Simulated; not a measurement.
## FGaHI, SMILES [F][GaH][I]: a relaxed scan of one distance

Program: the program's Python interface.

The script reads `fgahi.xyz`:
```text
4

F    -1.82710   -0.11470   -0.02970
Ga    0.00470    0.18420   -0.27270
I     1.21240   -1.54310    0.82560
H     0.66550    1.41330   -0.54360
```

`relaxed_scan_fgahi.py`:
```python
"""One bond of FGaHI held at set lengths while the rest relaxes."""

import dft as az
import numpy as np

mol = az.Crystal.molecule_from_extxyz("fgahi.xyz")

job = (
    mol.calculation()
    .basis(gaussian="def2-SVP")
    .functional("hf")
)
symbols = [site.symbol for site in mol.cartesian_sites]
pairs = [(0, 1), (1, 2), (1, 3)]
print("held (A)   E (eV)        ", "  ".join(f"{symbols[i]}{i}-{symbols[j]}{j}" for i, j in pairs))
for length in [1.72, 1.87, 2.02, 2.25, 2.53]:
    rep = job.relax(constraints=[az.DistanceConstraint((0, 1), at=length)], force_tolerance=0.02, max_steps=60).run(threads=1, pin="off").report
    xyz = np.array(rep["positions_ang"])
    print(f"{length:6.2f} {rep['free_energy_ev']:14.5f}  ", "  ".join(f"{np.linalg.norm(xyz[i] - xyz[j]):.3f}" for i, j in pairs))
```

```console
$ python relaxed_scan_fgahi.py
held (A)   E (eV)         F0-Ga1  Ga1-I2  Ga1-H3
DeckWarning: relax.constraints: the input's atoms, or those drawn, lie off the distances that are held; a relaxation that starts there is brought onto them ahead of its first SCF, by positions alone, an atom by 7.59e-2 Å at the most. With the symmetry detection on, the symmetry is detected on the input's atoms as so brought (as typed, where only the drawn atoms reach the distances), and notices that speak of the structure as typed mean those atoms
  1.72   -63121.93841   1.720  2.489  1.549
  1.87   -63121.72914   1.870  2.475  1.547
  2.02   -63121.18031   2.020  2.465  1.544
  2.25   -63120.13169   2.250  2.452  1.541
  2.53   -63118.89399   2.530  2.437  1.536
```
(Warnings from the package without file and line, repeats left out.)

Total energies depend on the basis set; only differences at equal settings carry meaning. The energies are electronic: no zero-point or thermal terms, and the basis set is short of its limit. def2 sets replace the cores of elements past krypton by effective core potentials. The whole script took 2.3 min on 1 thread of Intel(R) Xeon(R) Platinum 8259CL CPU @ 2.50GHz (Skylake/Cascade Lake), with other jobs on the host, peak memory 0.25 GiB.
